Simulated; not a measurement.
**Ta3H: what a guessed cell relaxes into**

Aim: relax a trial structure of Ta3H and see where it ends.

Method: DFT PBE, scalar-relativistic, plane waves, PAW.

**1. Starting point**

Symmetry: P6/mmm, No. 191, hexagonal system. Conventional cell: a = 3.617 Å, b = 3.617 Å, c = 5.746 Å, α = 90.00°, β = 90.00°, γ = 120.00°. Ta (site symmetry -6m2) has 3 Ta at 2.09 Å and 3 H at 2.09 Å in its first shell of neighbours. Around Ta (site symmetry 6/mmm) lie 2 H at 2.87 Å. Around H (site symmetry 6/mmm) lie 8 Ta at 2.09 to 2.87 Å.

As a file:

```
CELL_PARAMETERS angstrom
3.61742 0.00000 0.00000
-1.80871 3.13278 0.00000
0.00000 0.00000 5.74587
ATOMIC_POSITIONS crystal
Ta 0.33333 0.66667 0.00000
Ta 0.66667 0.33333 0.00000
Ta 0.00000 0.00000 0.50000
H 0.00000 0.00000 0.00000
```

The cell is invented: random cell by space group and Wyckoff sites (P6/mmm, No. 191). Its size is a rough estimate.

**2. The guess as it stands, on a coarse mesh**

Input file input.yaml:

```yaml
crystal:
  lattice:
    - [3.6174213, 0.0, 0.0]
    - [-1.80871065, 3.13277874, 0.0]
    - [0.0, 0.0, 5.74587427]
  atoms:
    - { symbol: Ta, position: [0.33333333, 0.66666667, 0.0] }
    - { symbol: Ta, position: [0.66666667, 0.33333333, 0.0] }
    - { symbol: Ta, position: [0.0, 0.0, 0.5] }
    - { symbol: H, position: [0.0, 0.0, 0.0] }
basis:
  ecutwfc: 420
kpoints:
  mp_grid: { grid: [6, 6, 4] }
hamiltonian:
  xc: pbe
scf:
  occupations: { method: gaussian, width: 0.1 }
  lower_state_search: "off"
output:
  forces: true
  stress: true
  eigenvalues: true
```

On the command line:

```sh
> dft run input.yaml --threads 1 --pin off --max-ram 2560MiB --backend cpu --events-out ev --progress --plain --runs-dir out
```

Standard output, cut to the lines that bear on the results:

```text
Warning: RAYON_NUM_THREADS=1 ignored (pool sized by the plan → 1); use --threads N
[...]
Pseudopotentials: kind: paw
Pseudopotential: Ta, paw, valence charge 13, recommended cutoff 420 eV (normal), Ta.paw
Pseudopotential: H, paw, valence charge 1, recommended cutoff 420 eV (normal), H.paw
Functional definition: PBE
[...]
Crystal: 4 atoms, lattice volume = 65.116 Å³
Basis set: ecut = 420 eV, 1255 PW (Γ), exchange–correlation on 50×50×80 points (8 copies of the dense FFT grid, shifted against one another)
Bands: 24, of which v1, the nominal top of the filled ones, is band 20 counted from 1 (19 counted from 0)
Symmetry: 24 space group operations
Space group: P6/mmm (ITA 191), of the structure as read, at distance tolerance 4.0e-5 Å
[...]
SCF converged after 8 iterations
Free energy (F): -29800.104977 eV
[...]
E sigma→0 (E₀):  -29800.098063 eV
Entropy (-TS):   -0.013829 eV (-3.457 meV/atom)
Fermi energy:    15.122731 eV
[...]
--- Forces (eV/Å), atoms counted from 1 ---
  atom   1  Ta     0.00000000     0.00000000     0.00000000
  atom   2  Ta     0.00000000    -0.00000000    -0.00000000
  atom   3  Ta     0.00000000     0.00000000     0.00000000
  atom   4  H      0.00000000    -0.00000000     0.00000000
[...]
--- Stress (GPa, compression-positive) ---
       77.860191       0.000000       0.000000
        0.000000      77.860191       0.000000
        0.000000       0.000000     -37.267525
  P = ⅓ Tr σ = 39.4843 GPa (394.843 kbar)
--- Band table (eV; the first three rows and the last of 21) ---
[... band rows left out ...]
[...]
```

Run time: 1.9 s. Hardware: 1 thread of Arm Neoverse V1, shared host; peak memory 0.31 GiB.

The probe gives pressure 39.5 GPa, largest force 0.00 eV/Å, gap on this mesh none (metal). A guess like this is first relaxed loosely on the coarse mesh.

**3. Rough relaxation on the coarse mesh**

Changes to input.yaml since step 2:

```diff
@@ -23 +23,6 @@
   eigenvalues: true
+relax:
+  adjacent_minimum: "off"
+  f_tol: 0.04
+  max_steps: 70
+  cell: { stress_tol: 0.4 }
```

On the command line:

```sh
> dft run input.yaml --threads 1 --pin off --max-ram 2560MiB --backend cpu --events-out ev --progress --plain --runs-dir out
```

Standard output:

```text
Warning: RAYON_NUM_THREADS=1 ignored (pool sized by the plan → 1); use --threads N
Engine: dft, aarch64-unknown-linux-gnu
[... 4 set-up lines as earlier in the session ...]
  parameter kappa = 0.804
  parameter beta = 0.06672455060314922
  exchange = pbe_x(kappa = kappa, mu = beta*pi^2/3)
  correlation = pbe_c(beta = beta)
Crystal: 4 atoms, lattice volume = 65.116 Å³
Basis set: ecut = 420 eV, 1255 PW (Γ), exchange–correlation on 50×50×80 points (8 copies of the dense FFT grid, shifted against one another)
Bands: 24, of which v1, the nominal top of the filled ones, is band 20 counted from 1 (19 counted from 0)
[... 2 set-up lines as earlier in the session ...]
k-points: 21 of 144
Non-local potential: Ta, projectors of the file, l = 0: 3, l = 1: 2, l = 2: 2, l = 3: 1
Non-local potential: H, projectors of the file, l = 0: 2, l = 1: 1
PAW form: soft (Blöchl's): semilocal exchange-correlation on the pseudo side does not see the compensation charge
PAW one-centre angular grid: Ta, 590 points (default); XC on 64 Gauss nodes
PAW one-centre angular grid: H, 110 points (default); XC on 64 Gauss nodes
Initial density: superposition of atomic densities (neutral atoms: chi_scale 0, normalization atom), corrected by the library's trained network
Initial wavefunctions: pseudopotential atomic-orbital guess
Functional: x = pbe(κ = 0.804, μ = 0.2195149727645171), c = pbe(β = 0.06672455060314922)
SCF iter   1: F=—  HF=-29800.465775 eV  |F-HF|=—  |Δ(HF+E_count)|=         —  Δρ=2.98e-2  dr2=3.14e0  ethr=1.77e-3  ⟨swp⟩=5.0  Hψ=2184  notcnv=0
preconditioner: auto → Kerker (q_TF=auto, 2.515 Å⁻¹)  [metal: Δε(μ)=0.020 eV  Ē_g=4.494 eV  σ=0.100 eV  W_gap=0.11  n_scr=22 (ndim 8)  ℏωp=18.4 eV  f_vac=0.000  D(μ)=3.15/eV (n_scr^D=22)]
SCF iter   2: F=—  HF=-29800.161146 eV  |F-HF|=—  |Δ(HF+E_count)|=   3.05e-1  Δρ=1.07e-2  dr2=1.63e-1  ethr=1.77e-3  ⟨swp⟩=2.3  Hψ=803  notcnv=0
SCF iter   3: F=—  HF=-29800.124697 eV  |F-HF|=—  |Δ(HF+E_count)|=   3.64e-2  Δρ=6.69e-3  dr2=5.53e-2  ethr=4.08e-4  ⟨swp⟩=1.7  Hψ=541  notcnv=0
SCF iter   4: F=—  HF=-29800.105735 eV  |F-HF|=—  |Δ(HF+E_count)|=   1.90e-2  Δρ=1.41e-3  dr2=4.57e-3  ethr=1.38e-4  ⟨swp⟩=2.0  Hψ=777  notcnv=0
SCF iter   5: F=—  HF=-29800.105117 eV  |F-HF|=—  |Δ(HF+E_count)|=   6.18e-4  Δρ=7.57e-4  dr2=1.26e-3  ethr=1.14e-5  ⟨swp⟩=2.0  Hψ=637  notcnv=0
SCF iter   6: F=—  HF=-29800.105016 eV  |F-HF|=—  |Δ(HF+E_count)|=   1.01e-4  Δρ=1.09e-4  dr2=9.31e-6  ethr=3.15e-6  ⟨swp⟩=1.8  Hψ=525  notcnv=0
SCF iter   7: F=—  HF=-29800.104978 eV  |F-HF|=—  |Δ(HF+E_count)|=   3.84e-5  Δρ=3.08e-5  dr2=9.06e-7  ethr=2.33e-8  ⟨swp⟩=2.0  Hψ=672  notcnv=0
SCF iter   8: F=-29800.104977 eV  HF=-29800.104977 eV  |F-HF|=4.93e-9  |Δ(HF+E_count)|=   1.20e-7  Δρ=4.20e-6  dr2=1.42e-8  ethr=2.50e-10  ⟨swp⟩=6.1  Hψ=2100  notcnv=0
SCF 1 converged in 8 iterations: F = -29800.104977 eV  dr2 = 1.42e-8
relax step   1: F+E_penalty+E_count = -29800.10497747 eV  Δ(F+E_penalty+E_count) = +0.000e0 eV  max|allowed force component| = 5.181e-16 eV/Å  Δτ_max = 0.0000 Å  P = +39.484 GPa  Ω = 65.116 Å³  (8 SCF iters, dr2 threshold 1.00e-7 eV, accepted)
Crystal: 4 atoms, lattice volume = 69.599 Å³
Basis set: ecut = 420 eV, 1387 PW (Γ), exchange–correlation on 50×50×80 points (8 copies of the dense FFT grid, shifted against one another)
Initial density: handed on by an earlier stage of this run
Initial wavefunctions: those handed on with the density
SCF iter   1: F=—  HF=-29803.113788 eV  |F-HF|=—  |Δ(HF+E_count)|=         —  Δρ=2.25e-2  dr2=1.44e0  ethr=3.10e-3  ⟨swp⟩=6.3  Hψ=2436  notcnv=0
preconditioner: auto → Resta (q_TF=auto, 2.488 Å⁻¹)  ε∞=24.9  [insulator: Δε(μ)=0.217 eV  Ē_g=3.643 eV  σ=0.100 eV  W_gap=0.77  n_scr=22 (ndim 8)  ℏωp=17.8 eV  f_vac=0.000  D(μ)=1.31/eV (n_scr^D=2)  ε∞_Penn≈24.9]
SCF iter   2: F=—  HF=-29803.022550 eV  |F-HF|=—  |Δ(HF+E_count)|=   9.12e-2  Δρ=1.24e-2  dr2=4.29e-1  ethr=3.10e-3  ⟨swp⟩=1.0  Hψ=672  notcnv=0
preconditioner: auto → Kerker (q_TF=auto, 2.488 Å⁻¹)  [metal: Δε(μ)=0.061 eV  Ē_g=3.704 eV  σ=0.100 eV  W_gap=0.34  n_scr=22 (ndim 8)  ℏωp=17.8 eV  f_vac=0.000  D(μ)=1.51/eV (n_scr^D=8)]
SCF iter   3: F=—  HF=-29802.986329 eV  |F-HF|=—  |Δ(HF+E_count)|=   3.62e-2  Δρ=2.97e-3  dr2=1.90e-2  ethr=1.07e-3  ⟨swp⟩=1.8  Hψ=559  notcnv=0
SCF iter   4: F=—  HF=-29802.985480 eV  |F-HF|=—  |Δ(HF+E_count)|=   8.49e-4  Δρ=1.14e-3  dr2=3.13e-3  ethr=4.75e-5  ⟨swp⟩=1.2  Hψ=642  notcnv=0
SCF iter   5: F=—  HF=-29802.985260 eV  |F-HF|=—  |Δ(HF+E_count)|=   2.21e-4  Δρ=3.35e-4  dr2=1.96e-4  ethr=7.82e-6  ⟨swp⟩=1.1  Hψ=507  notcnv=0
SCF iter   6: F=—  HF=-29802.985230 eV  |F-HF|=—  |Δ(HF+E_count)|=   2.92e-5  Δρ=1.12e-4  dr2=2.63e-5  ethr=4.89e-7  ⟨swp⟩=1.5  Hψ=515  notcnv=0
SCF iter   7: F=-29802.985228 eV  HF=-29802.985228 eV  |F-HF|=8.92e-8  |Δ(HF+E_count)|=   2.47e-6  Δρ=1.18e-5  dr2=1.47e-7  ethr=1.00e-9  ⟨swp⟩=4.7  Hψ=2297  notcnv=0
the search or the solves at the SCF's close seem to have found levels that the self-consistency loop had missed (the run counts 1). By its estimate they hold under 1e-12 electrons; where the run keeps them, the occupations were computed again with them
SCF 2 converged in 7 iterations: F = -29802.985228 eV  dr2 = 1.47e-7
relax step   2: F+E_penalty+E_count = -29802.98522779 eV  Δ(F+E_penalty+E_count) = -2.880e0 eV  max|allowed force component| = 1.013e-15 eV/Å  Δτ_max = 0.0000 Å  P = +14.936 GPa  Ω = 69.599 Å³  energy of the carried Pulay correction = -3.011e-3 eV  (7 SCF iters, dr2 threshold 4.00e-7 eV, accepted)
Crystal: 4 atoms, lattice volume = 69.740 Å³
Basis set: ecut = 420 eV, 1385 PW (Γ), exchange–correlation on 50×50×80 points (8 copies of the dense FFT grid, shifted against one another)
iter 1 solved again at ethr=2.48e-4 eV; its pass at ethr=3.10e-3 eV (dr2=9.93e-2 eV) is discarded
SCF iter   1: F=—  HF=-29804.675984 eV  |F-HF|=—  |Δ(HF+E_count)|=         —  Δρ=8.71e-3  dr2=9.99e-2  ethr=2.48e-4  ⟨swp⟩=1.0  Hψ=3092  notcnv=0
preconditioner: auto → Kerker (q_TF=auto, 2.487 Å⁻¹)  [metal: Δε(μ)=0.078 eV  Ē_g=3.729 eV  σ=0.100 eV  W_gap=0.38  n_scr=22 (ndim 8)  ℏωp=17.8 eV  f_vac=0.000  D(μ)=3.85/eV (n_scr^D=34)]
SCF iter   2: F=—  HF=-29804.668215 eV  |F-HF|=—  |Δ(HF+E_count)|=   7.77e-3  Δρ=4.84e-3  dr2=2.55e-2  ethr=2.48e-4  ⟨swp⟩=1.0  Hψ=505  notcnv=0
SCF iter   3: F=—  HF=-29804.665048 eV  |F-HF|=—  |Δ(HF+E_count)|=   3.17e-3  Δρ=7.73e-4  dr2=4.99e-4  ethr=6.37e-5  ⟨swp⟩=1.3  Hψ=515  notcnv=0
SCF iter   4: F=—  HF=-29804.665025 eV  |F-HF|=—  |Δ(HF+E_count)|=   2.33e-5  Δρ=2.05e-4  dr2=7.34e-5  ethr=1.25e-6  ⟨swp⟩=2.1  Hψ=656  notcnv=0
SCF iter   5: F=—  HF=-29804.665022 eV  |F-HF|=—  |Δ(HF+E_count)|=   3.10e-6  Δρ=4.50e-5  dr2=5.60e-6  ethr=1.84e-7  ⟨swp⟩=1.2  Hψ=509  notcnv=0
SCF iter   6: F=-29804.665021 eV  HF=-29804.665021 eV  |F-HF|=4.45e-8  |Δ(HF+E_count)|=   6.62e-7  Δρ=9.00e-6  dr2=9.54e-8  ethr=1.00e-9  ⟨swp⟩=3.8  Hψ=2011  notcnv=0
SCF 3 converged in 6 iterations: F = -29804.665021 eV  dr2 = 9.54e-8
relax step   3: F+E_penalty+E_count = -29804.66502137 eV  Δ(F+E_penalty+E_count) = -1.680e0 eV  max|allowed force component| = 3.683e-16 eV/Å  Δτ_max = 0.0000 Å  P = +7.228 GPa  Ω = 69.740 Å³  energy of the carried Pulay correction = -3.253e-3 eV  (6 SCF iters, dr2 threshold 4.00e-7 eV, accepted)
[... from here on, the SCF cycles and remarks between the steps are left out ...]
relax step   4: F+E_penalty+E_count = -29805.89794988 eV  Δ(F+E_penalty+E_count) = -1.233e0 eV  max|allowed force component| = 5.829e-16 eV/Å  Δτ_max = 0.0000 Å  P = +2.829 GPa  Ω = 68.818 Å³  energy of the carried Pulay correction = -2.820e-3 eV  (6 SCF iters, dr2 threshold 4.00e-7 eV, accepted)
relax step   5: F+E_penalty+E_count = -29806.82599264 eV  Δ(F+E_penalty+E_count) = -9.280e-1 eV  max|allowed force component| = 3.701e-17 eV/Å  Δτ_max = 0.0000 Å  P = +1.844 GPa  Ω = 67.070 Å³  energy of the carried Pulay correction = -1.843e-3 eV  (6 SCF iters, dr2 threshold 4.00e-7 eV, accepted)
relax step   6: F+E_penalty+E_count = -29807.58372352 eV  Δ(F+E_penalty+E_count) = -7.577e-1 eV  max|allowed force component| = 2.961e-16 eV/Å  Δτ_max = 0.0000 Å  P = +1.316 GPa  Ω = 65.489 Å³  energy of the carried Pulay correction = -9.530e-4 eV  (6 SCF iters, dr2 threshold 4.00e-7 eV, accepted)
relax step   7: F+E_penalty+E_count = -29808.15968953 eV  Δ(F+E_penalty+E_count) = -5.760e-1 eV  max|allowed force component| = 2.220e-16 eV/Å  Δτ_max = 0.0000 Å  P = +3.243 GPa  Ω = 63.469 Å³  energy of the carried Pulay correction = +2.688e-4 eV  (6 SCF iters, dr2 threshold 4.00e-7 eV, accepted)
relax step   8: F+E_penalty+E_count = -29808.73350268 eV  Δ(F+E_penalty+E_count) = -5.738e-1 eV  max|allowed force component| = 1.480e-16 eV/Å  Δτ_max = 0.0000 Å  P = +4.528 GPa  Ω = 61.978 Å³  energy of the carried Pulay correction = +1.153e-3 eV  (6 SCF iters, dr2 threshold 4.00e-7 eV, accepted)
relax step   9: F+E_penalty+E_count = -29809.17764280 eV  Δ(F+E_penalty+E_count) = -4.441e-1 eV  max|allowed force component| = 4.441e-16 eV/Å  Δτ_max = 0.0000 Å  P = +4.548 GPa  Ω = 60.737 Å³  energy of the carried Pulay correction = +1.872e-3 eV  (6 SCF iters, dr2 threshold 4.00e-7 eV, accepted)
relax step  10: F+E_penalty+E_count = -29809.30978610 eV  Δ(F+E_penalty+E_count) = -1.321e-1 eV  max|allowed force component| = 2.220e-16 eV/Å  Δτ_max = 0.0000 Å  P = -4.704 GPa  Ω = 63.546 Å³  energy of the carried Pulay correction = -2.088e-4 eV  (6 SCF iters, dr2 threshold 4.00e-7 eV, accepted)
relax step  11: F+E_penalty+E_count = -29809.23785775 eV  Δ(F+E_penalty+E_count) = +7.193e-2 eV  max|allowed force component| = 1.110e-16 eV/Å  Δτ_max = 0.0000 Å  P = +5.704 GPa  Ω = 59.807 Å³  energy of the carried Pulay correction = +2.294e-3 eV  (6 SCF iters, dr2 threshold 4.00e-7 eV, rejected (line search))
relax step  12: F+E_penalty+E_count = -29809.34344853 eV  Δ(F+E_penalty+E_count) = -3.366e-2 eV  max|allowed force component| = 1.110e-16 eV/Å  Δτ_max = 0.0000 Å  P = -1.086 GPa  Ω = 61.894 Å³  energy of the carried Pulay correction = +8.876e-4 eV  (7 SCF iters, accepted)
relax step  13: F+E_penalty+E_count = -29809.34927453 eV  Δ(F+E_penalty+E_count) = -5.826e-3 eV  max|allowed force component| = 7.401e-17 eV/Å  Δτ_max = 0.0000 Å  P = +0.611 GPa  Ω = 61.388 Å³  energy of the carried Pulay correction = +1.273e-3 eV  (6 SCF iters, dr2 threshold 4.00e-7 eV, accepted)
relax step  14: F+E_penalty+E_count = -29809.35029928 eV  Δ(F+E_penalty+E_count) = -1.025e-3 eV  max|allowed force component| = 2.475e-16 eV/Å  Δτ_max = 0.0000 Å  P = +0.038 GPa  Ω = 61.563 Å³  energy of the carried Pulay correction = +1.141e-3 eV  (6 SCF iters, dr2 threshold 4.00e-7 eV, accepted)
relax step  15: F+E_penalty+E_count = -29809.41745191 eV  Δ(F+E_penalty+E_count) = -6.715e-2 eV  max|allowed force component| = 2.475e-16 eV/Å  Δτ_max = 0.0000 Å  P = +1.155 GPa  Ω = 61.563 Å³  stress off target by 1.80e0 GPa  SCF on the basis re-selected at this cell (its energy is not comparable with the rows above)  (6 SCF iters)
relax step  16: F+E_penalty+E_count = -29809.42077032 eV  Δ(F+E_penalty+E_count) = -3.318e-3 eV  max|allowed force component| = 1.110e-16 eV/Å  Δτ_max = 0.0000 Å  P = +0.178 GPa  Ω = 61.919 Å³  energy of the carried Pulay correction = -2.236e-4 eV  (6 SCF iters, dr2 threshold 4.00e-7 eV, accepted)
iter 1 solved again at ethr=1.43e-8 eV; its pass at ethr=3.10e-3 eV (dr2=5.71e-6 eV) is discarded
SCF iter   1: F=—  HF=-29809.420851 eV  |F-HF|=—  |Δ(HF+E_count)|=         —  Δρ=2.31e-4  dr2=7.06e-7  ethr=1.43e-8  ⟨swp⟩=3.7  Hψ=3774  notcnv=0
preconditioner: auto → Kerker (q_TF=auto, 2.537 Å⁻¹)  [metal: Δε(μ)=0.012 eV  Ē_g=3.845 eV  σ=0.100 eV  W_gap=0.07  n_scr=20 (ndim 8)  ℏωp=18.9 eV  f_vac=0.000  D(μ)=6.19/eV (n_scr^D=82)]
SCF iter   2: F=—  HF=-29809.420963 eV  |F-HF|=—  |Δ(HF+E_count)|=   1.12e-4  Δρ=1.17e-4  dr2=1.84e-7  ethr=1.76e-9  ⟨swp⟩=2.0  Hψ=790  notcnv=0
iter 3 did not close the SCF: its close was put off for the readings that it lacked (scf_convergence_deferred on its scf_iter line)
SCF iter   3: F=-29809.420982 eV  HF=-29809.420982 eV  |F-HF|=2.79e-9  |Δ(HF+E_count)|=   1.88e-5  Δρ=2.21e-6  dr2=9.22e-10  ethr=4.59e-10  ⟨swp⟩=1.0  Hψ=504  notcnv=0
iter 4 did not close the SCF: its close was put off for the readings that it lacked (scf_convergence_deferred on its scf_iter line)
SCF iter   4: F=-29809.420982 eV  HF=-29809.420982 eV  |F-HF|=7.28e-12  |Δ(HF+E_count)|=   3.09e-9  Δρ=6.73e-7  dr2=1.19e-10  ethr=2.31e-12  ⟨swp⟩=2.0  Hψ=653  notcnv=0
iter 5 did not close the SCF: its close was put off for the readings that it lacked (scf_convergence_deferred on its scf_iter line)
SCF iter   5: F=-29809.420982 eV  HF=-29809.420982 eV  |F-HF|=7.28e-12  |Δ(HF+E_count)|=  5.09e-11  Δρ=1.10e-7  dr2=5.14e-12  ethr=1.00e-12  ⟨swp⟩=1.7  Hψ=519  notcnv=0
SCF iter   6: F=-29809.420982 eV  HF=-29809.420982 eV  |F-HF|=1.46e-11  |Δ(HF+E_count)|=  7.28e-12  Δρ=2.24e-8  dr2=1.73e-13  ethr=1.00e-12  ⟨swp⟩=1.9  Hψ=1129  notcnv=0
SCF 17 converged in 6 iterations: F = -29809.420982 eV  dr2 = 1.73e-13
relax step  17: F+E_penalty+E_count = -29809.42098178 eV  Δ(F+E_penalty+E_count) = -2.115e-4 eV  max|allowed force component| = 1.457e-16 eV/Å  Δτ_max = 0.0000 Å  P = +0.182 GPa  Ω = 61.919 Å³  stress off target by 2.10e-1 GPa  SCF on the basis re-selected at this cell (its energy is not comparable with the rows above)  (6 SCF iters)
basis re-selected at this cell: Δ(F+E_penalty+E_count) = -2.115e-4 eV, ΔP = +0.003 GPa vs the last step (what re-selecting the basis moved, of the pressure what is left beyond the Pulay correction that the steps carried, after the strain that the cell walked since its last selection, with what the two solves' SCF thresholds leave and, on support functions, any second-order correction that the steps lacked; it is no measure of the basis error at this ecutwfc). This SCF's stress stands 2.10e-1 GPa from its target on what of the cell is left free (relax.cell.stress_tol is 4.00e-1 GPa) and its largest allowed force component is 1.46e-16 eV/Å (relax.f_tol is 4.00e-2 eV/Å): within both
SCF converged after 6 iterations
Free energy (F): -29809.420982 eV
Harris-Foulkes:  -29809.420982 eV  (|F-HF|=1.46e-11)
Internal energy: -29809.390053 eV  (E = F + TS)
E sigma→0 (E₀):  -29809.405517 eV
Entropy (-TS):   -0.030929 eV (-7.732 meV/atom)
Fermi energy:    16.760429 eV
--- Per-component energies (eV) ---
  E_band       = -399.062050
  E_kinetic    = 1111.446188
  E_local      = -1929.356576  (includes V_loc(G=0)·N_el)
  E_nonlocal   = 46.962248
  E_hartree    = 666.617242
  E_xc         = -662.865452
  E_vxc        = -621.829821  (∫ρ·V_xc dr)
  E_paw        = -25190.505589  (= ΣΔE_a)
  E_vpaw       = -339.517655  (= ΣTr[D̂ρ^β])
  E_aug_tail   = -0.000921  (compensation charges beyond the density's cutoff)
  E_ewald      = -3851.687192
  E_smearing   = -0.030929  (= −TS)
  E_closure    = -0.000000  (closes the sum)
  Σ components = -29809.420982   (vs F -29809.420982, Δ=0.00e0)
--- Forces (eV/Å), atoms counted from 1 ---
  atom   1  Ta    -0.00000000     0.00000000     0.00000000
  atom   2  Ta    -0.00000000    -0.00000000    -0.00000000
  atom   3  Ta     0.00000000    -0.00000000     0.00000000
  atom   4  H      0.00000000     0.00000000     0.00000000
  max |Σ_I F_I| component: 1.85e-17 eV/Å
--- Stress (GPa, compression-positive) ---
        0.209756      -0.000000      -0.000000
       -0.000000       0.209756      -0.000000
       -0.000000      -0.000000       0.125687
  P = ⅓ Tr σ = 0.1817 GPa (1.817 kbar)
--- Band table (eV; the first three rows and the last of 21) ---
  k-point 0: bands = ["-51.1762", "-50.9568", "-50.7736", "-17.9277", "-17.9277", "-17.7706", "-17.7314", "-17.7314", "-17.4274", "-17.2555", "-16.8685", "-16.8685", "6.9681", "10.9791", "15.4211", "15.4211", "15.6704", "15.6704", "15.9620", "16.4971", "17.1337", "17.1337", "17.1906", "17.1906"]
  k-point 1: bands = ["-51.1700", "-50.9564", "-50.7712", "-17.9183", "-17.9183", "-17.8670", "-17.6991", "-17.6991", "-17.5560", "-17.3219", "-16.8893", "-16.8893", "8.3214", "12.2114", "14.2657", "14.2657", "14.3399", "14.3399", "16.2349", "17.4881", "17.4881", "17.8601", "17.8601", "18.1761"]
  k-point 2: bands = ["-51.1638", "-50.9560", "-50.7689", "-17.9660", "-17.9089", "-17.9089", "-17.6766", "-17.6648", "-17.6648", "-17.3875", "-16.9120", "-16.9120", "10.2906", "13.2647", "13.4790", "13.4790", "13.6712", "13.6712", "17.4246", "17.5811", "17.5811", "18.0217", "18.0217", "19.6401"]
  k-point 20: bands = ["-51.1637", "-50.8632", "-50.8632", "-18.2500", "-17.7809", "-17.7809", "-17.7484", "-17.4185", "-17.4185", "-17.4179", "-17.4179", "-16.7639", "11.5590", "12.5858", "13.6828", "13.6828", "14.8787", "14.8787", "16.2494", "16.2494", "16.3167", "16.9618", "16.9618", "19.3795"]
--- Relaxed structure (15 steps of the walk, 14 accepted, 2 SCFs on fresh bases) ---
  F+E_penalty+E_count = -29809.42098178 eV   max|allowed force component| = 1.457e-16 eV/Å   (the final SCF, on the basis selected at the relaxed cell)
  cell:  # Å, volume = 61.9189 Å³
    - [4.59231876703659, 1.1544806908870636e-33, 1.9626171745080083e-33]
    - [-2.296159383518295, 3.977064714529719, -8.14287397480255e-18]
    - [3.117400654562686e-33, -1.4934961554547367e-17, 3.3902242498912507]
  atoms:
    - { symbol: Ta, position: [0.33333333333333326, 0.6666666666666665, -1.925929944387236e-34] }
    - { symbol: Ta, position: [0.6666666666666665, 0.33333333333333326, 6.7407548053553255e-34] }
    - { symbol: Ta, position: [3.851859888774472e-34, 3.851859888774472e-34, 0.49999999999999994] }
    - { symbol: H, position: [-1.8869437942842737e-34, -1.8362971329779268e-34, -1.4836824602749686e-67] }
```

Wall time 33 s (1 thread of Arm Neoverse V1, shared host); peak memory 0.33 GiB.

Relaxation path:

| step | energy from step 1 (eV/cell) | largest force component (eV/Å) | pressure (GPa) | volume (Å³) |
| --- | --- | --- | --- | --- |
| 1 | 0.0000 | 0.0000 | 39.48 | 65.12 |
| 2 | -2.8803 | 0.0000 | 14.94 | 69.60 |
| 3 | -4.5600 | 0.0000 | 7.23 | 69.74 |
| 4 | -5.7930 | 0.0000 | 2.83 | 68.82 |
| 5 | -6.7210 | 0.0000 | 1.84 | 67.07 |
| 6 | -7.4787 | 0.0000 | 1.32 | 65.49 |
| 7 | -8.0547 | 0.0000 | 3.24 | 63.47 |
| 8 | -8.6285 | 0.0000 | 4.53 | 61.98 |
| 9 | -9.0727 | 0.0000 | 4.55 | 60.74 |
| 10 | -9.2048 | 0.0000 | -4.70 | 63.55 |
| 11 | -9.1329 | 0.0000 | 5.70 | 59.81 |
| 12 | -9.2385 | 0.0000 | -1.09 | 61.89 |
| 13 | -9.2443 | 0.0000 | 0.61 | 61.39 |
| 14 | -9.2453 | 0.0000 | 0.04 | 61.56 |
| 15 | -9.3125 | 0.0000 | 1.16 | 61.56 |
| 16 | -9.3158 | 0.0000 | 0.18 | 61.92 |
| 17 | -9.3160 | 0.0000 | 0.18 | 61.92 |

Step 1 is the start. Steps 15, 17 each repeat the geometry before them on a plane-wave basis chosen anew, so the energy can jump there without any move. Step 11 was tried and not accepted.

|  | before | after | change |
| --- | --- | --- | --- |
| a (Å) | 3.617 | 4.592 | +27.0 % |
| b (Å) | 3.617 | 4.592 | +27.0 % |
| c (Å) | 5.746 | 3.390 | -41.0 % |
| volume (Å³/atom) | 16.28 | 15.48 | -4.9 % |
| shortest distance (Å) | 2.089 | 1.695 | -18.8 % |
| space group (0.01 Å) | P6/mmm | P6/mmm | same |

The run keeps the 24 symmetry operations of the start, so it could not have lowered the symmetry.

(Part 1 of 3 ends here.)
